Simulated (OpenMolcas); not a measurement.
**singlet [SiNH2F2]− at 6 levels**

Aim: a comparison of 6 runs (B3LYP/6-31G*, BHLYP/def2-SVPD, BLYP/def2-SVPD, TPSS/def2-SVPD, revPBE/def2-SVPD, MP2/def2-SVPD) of singlet [SiNH2F2]−. 

The results are computed with OpenMolcas 26.06.

## Step 1: The system as given

[SiNH2F2]− has 6 atoms, charge -1, and is taken as a singlet. SMILES of the parent species: `[NH][SiH](F)F`. Geometry: relaxed at PBE0-D4/def2-TZVP. This is one conformer, not always the lowest. That shape belongs to the parent species and isn't relaxed for this state.

Bond lengths: N1–Si2 1.727 Å, Si2–F3 1.580 Å, Si2–F4 1.587 Å, N1–H5 1.021 Å, Si2–H6 1.473 Å. Angles: N1–Si2–F3 107.9°, N1–Si2–F4 114.0°, F3–Si2–F4 106.4°, N1–Si2–H6 109.2°, F3–Si2–H6 109.9°, F4–Si2–H6 109.3°, Si2–N1–H5 116.5°.

## Step 2: The energy at B3LYP/6-31G(d) (Cartesian functions) (run 1)

The input, job.inp:

```
&GATEWAY
BasLib = $CurrDir
BasisSet
N.6-31Gs....
N1 -0.025400 1.001700 -0.903700 angstrom
End of Basis
BasisSet
Si.6-31Gs....
Si2 0.188000 -0.244900 0.273000 angstrom
End of Basis
BasisSet
F.6-31Gs....
F3 1.578700 -0.941400 -0.004700 angstrom
F4 -0.908600 -1.390200 0.207400 angstrom
End of Basis
BasisSet
H.6-31Gs....
H5 -0.977800 1.156700 -1.236500 angstrom
H6 0.187200 0.354100 1.618300 angstrom
End of Basis
&SEWARD
GridInput
Grid=UltraFine
End of Grid
&SCF
Charge = -1
KSDFT = B3LYP
Thresholds = 1e-10 1e-07 1e-07 1e-05
PrOrbitals = 1 1
```

The basis set 6-31G* is read from a file made from the Basis Set Exchange's data (not shown).

Started as:

```console
$ export MOLCAS_MEM=1860
$ pymolcas job.inp > job.log
```

Standard output:

```text
--- Start Module: gateway ---
[...]
--- Stop Module: gateway /rc=_RC_ALL_IS_WELL_ ---
--- Start Module: seward ---
[...]
      Basis functions           68
--- Stop Module: seward /rc=_RC_ALL_IS_WELL_ ---
[...]
--- Start Module: scf ---
[...]
       Convergence after  18 Iterations
[...]
::    Total KS-DFT energy                            -545.2519692502
[...]
      Total spin, S                                     0.0000000000
[...]
      Total electronic charge=   42.000000
      Total            charge=   -1.000000
[...]
      Dipole Moment (debye):
      Origin of the operator (angstrom)=    0.2054   -0.4342   -0.0095
                   X= -5.0180E-01               Y= -3.4038E+00               Z=  2.2335E+00           Total=  4.1020E+00
      Center of Charge (angstrom)
[...]
--- Stop Module: scf /rc=_RC_ALL_IS_WELL_ ---
[...]
```

Run time: 19 s. Hardware: 1 thread of Arm Neoverse V1, shared host; peak memory 0.41 GiB.

## Step 3: A single-point energy at BHLYP/def2-SVPD (run 2)

The input, input.xyz:

```xyz
6

N     -0.025400     1.001700    -0.903700
Si     0.188000    -0.244900     0.273000
F      1.578700    -0.941400    -0.004700
F     -0.908600    -1.390200     0.207400
H     -0.977800     1.156700    -1.236500
H      0.187200     0.354100     1.618300
```

The input, job.input:

```
&GATEWAY
  BasLib=$CurrDir
  Coord=input.xyz
  Basis=def2-SVPD
  Group=NoSym

&SEWARD
  GridInput
  Grid=UltraFine
  End of Grid

&SCF
  Charge=-1
  KSDFT=HYB_GGA_XC_BHANDHLYP
  Thresholds=1e-10 1e-07 1e-07 1e-05
  PrOrbitals=1 1
```

The basis set def2-SVPD is read from a file made from the Basis Set Exchange's data (not shown).

Started as:

```console
$ export MOLCAS_MEM=1860
$ pymolcas job.input > job.log
```

Standard output:

```text
--- Start Module: gateway ---
[...]
--- Stop Module: gateway /rc=_RC_ALL_IS_WELL_ ---
--- Start Module: seward ---
[...]
      Basis functions          106
--- Stop Module: seward /rc=_RC_ALL_IS_WELL_ ---
[...]
--- Start Module: scf ---
[...]
       Convergence after  18 Iterations
[...]
::    Total KS-DFT energy                            -544.9049502528
[...]
      Total spin, S                                     0.0000000000
[...]
      Total electronic charge=   42.000000
      Total            charge=   -1.000000
[...]
      Dipole Moment (debye):
      Origin of the operator (angstrom)=    0.2054   -0.4342   -0.0095
                   X= -3.8133E-01               Y= -3.6018E+00               Z=  2.5721E+00           Total=  4.4423E+00
      Center of Charge (angstrom)
[...]
--- Stop Module: scf /rc=_RC_ALL_IS_WELL_ ---
[...]
```

Run time: 40 s. Hardware: 1 thread of Arm Neoverse V1, shared host; peak memory 0.61 GiB.

Run 3 isn't shown in full; the table further down has it.

## Step 4: A single-point energy at TPSS/def2-SVPD (run 4)

The input, run.inp:

```
* F2H2NSi Kohn-Sham DFT

&GATEWAY
 BASLIB=$CurrDir
 COORD
 6
 bohr
 N     -0.04799904     1.89293866    -1.70774550
 Si     0.35526851    -0.46279393     0.51589523
 F      2.98331063    -1.77898817    -0.00888171
 F     -1.71700516    -2.62709726     0.39192920
 H     -1.84777420     2.18584621    -2.33664635
 H      0.35375673     0.66915202     3.05814379
 BASIS=def2-SVPD
 GROUP=NoSym

&SEWARD
 GRIDINPUT
 Grid=UltraFine
 End of Grid

&SCF
 CHARGE=-1
 KSDFT=2
 1.0 MGGA_X_TPSS
 1.0 MGGA_C_TPSS
 THRESHOLDS=1e-10 1e-07 1e-07 1e-05
 PRORBITALS=0
```

The basis set def2-SVPD is read from a file made from the Basis Set Exchange's data (not shown).

Started as:

```console
$ export MOLCAS_MEM=1860
$ pymolcas run.inp > run.log
```

Standard output:

```text
--- Start Module: gateway ---
[...]
--- Stop Module: gateway /rc=_RC_ALL_IS_WELL_ ---
--- Start Module: seward ---
[...]
      Basis functions          106
--- Stop Module: seward /rc=_RC_ALL_IS_WELL_ ---
[...]
--- Start Module: scf ---
[...]
       Convergence after  21 Iterations
[...]
::    Total KS-DFT energy                            -545.0514006047
[...]
      Total spin, S                                     0.0000000000
[...]
      Total electronic charge=   42.000000
      Total            charge=   -1.000000
[...]
      Dipole Moment (debye):
      Origin of the operator (angstrom)=    0.2054   -0.4342   -0.0095
                   X= -3.0880E-01               Y= -3.4133E+00               Z=  2.2103E+00           Total=  4.0782E+00
      Center of Charge (angstrom)
[...]
--- Stop Module: scf /rc=_RC_ALL_IS_WELL_ ---
[...]
```

It took 65 s on 1 thread of Arm Neoverse V1, shared host; peak memory 0.61 GiB.

Run 5 isn't shown in full; the table further down has it.

## Step 5: The energy at MP2/def2-SVPD (run 6)

The input, struct.xyz:

```xyz
6

N     -0.025400     1.001700    -0.903700
Si     0.188000    -0.244900     0.273000
F      1.578700    -0.941400    -0.004700
F     -0.908600    -1.390200     0.207400
H     -0.977800     1.156700    -1.236500
H      0.187200     0.354100     1.618300
```

The input, run.inp:

```
* F2H2NSi MP2

&GATEWAY
  BasLib=$CurrDir
  Coord=struct.xyz
  Basis=def2-SVPD
  Group=NoSym

&SEWARD

&SCF
  Charge=-1
  Thresholds=1e-10 1e-07 1e-07 1e-05
  PrOrbitals=0

&MBPT2
  Frozen=8
```

The basis set def2-SVPD is read from a file made from the Basis Set Exchange's data (not shown).

Started as:

```console
$ export MOLCAS_MEM=1860
$ pymolcas run.inp > run.log
```

Standard output:

```text
--- Start Module: gateway ---
[...]
--- Stop Module: gateway /rc=_RC_ALL_IS_WELL_ ---
[...]
      Basis functions          106
[...]
--- Start Module: scf ---
[...]
       Convergence after  16 Iterations
[...]
::    Total SCF energy                               -543.2707768071
[...]
      Total spin, S                                     0.0000000000
[...]
      Total electronic charge=   42.000000
      Total            charge=   -1.000000
[...]
      Dipole Moment (debye):
      Origin of the operator (angstrom)=    0.2054   -0.4342   -0.0095
                   X= -4.1571E-01               Y= -3.8210E+00               Z=  2.7984E+00           Total=  4.7543E+00
      Center of Charge (angstrom)
[...]
--- Stop Module: scf /rc=_RC_ALL_IS_WELL_ ---
[...]
--- Start Module: mbpt2 ---
[...]
WARNING!
Default frozen orbitals as non valence orbitals is overwritten by user input.
Default values:   5
[...]
       Reference weight ( Cref**2 )         =        0.83669
::    Total MBPT2 energy                             -543.9580324739
[...]
      Total MBPT2 calculations                           0.53      0.60
--- Stop Module: mbpt2 /rc=_RC_ALL_IS_WELL_ ---
[...]
```

Wall time 13 s (1 thread of Arm Neoverse V1, shared host); peak memory 0.61 GiB.

## Step 6: Overview of the runs

| run | level | Cartesian functions | integration grid | energy (Eh) | HOMO energy (eV) | LUMO energy (eV) | HOMO–LUMO gap (eV) | wall time |
| --- | --- | --- | --- | --- | --- | --- | --- | --- |
| 1 | B3LYP/6-31G* (Cartesian functions) | yes | UltraFine | -545.251969 | 1.28 | 7.26 | 5.98 | 19 s |
| 2 | BHLYP/def2-SVPD | no | UltraFine | -544.904950 | -1.15 | 5.35 | 6.50 | 40 s |
| 3 | BLYP/def2-SVPD | no | UltraFine | -544.980268 | 1.27 | 4.38 | 3.11 | 46 s |
| 4 | TPSS/def2-SVPD | no | UltraFine | -545.051401 | 1.16 | 4.55 | 3.39 | 65 s |
| 5 | revPBE/def2-SVPD | no | UltraFine | -544.862484 | 1.23 | 4.39 | 3.16 | 40 s |
| 6 | MP2/def2-SVPD | no | – | -543.958032 | -2.96 | 6.60 | 9.57 | 13 s |

## Step 7: Summary of results

```
                                                    quantity          value
                                         run 6: total energy  -543.95803 Eh
                  run 6: HOMO energy (Hartree–Fock orbitals)       -2.96 eV
                  run 6: LUMO energy (Hartree–Fock orbitals)        6.60 eV
run 6: HOMO–LUMO gap (to an unbound level, set by the basis)        9.57 eV
          run 6: correlation energy (8 core orbitals frozen)     -687.3 mEh
```

**Reading.** Over runs 1, 2, 3, 4, 5 the HOMO–LUMO gap runs from 3.11 eV (BLYP/def2-SVPD) to 6.50 eV (BHLYP/def2-SVPD). The empty levels of an anion lie above zero and hang on the basis. Totals of different functionals can't be ranked against each other. In runs 1, 3, 4, 5 the HOMO lies above zero, so the outermost electron may be held by the basis alone. All runs together took 3.7 min, the longest 65 s.
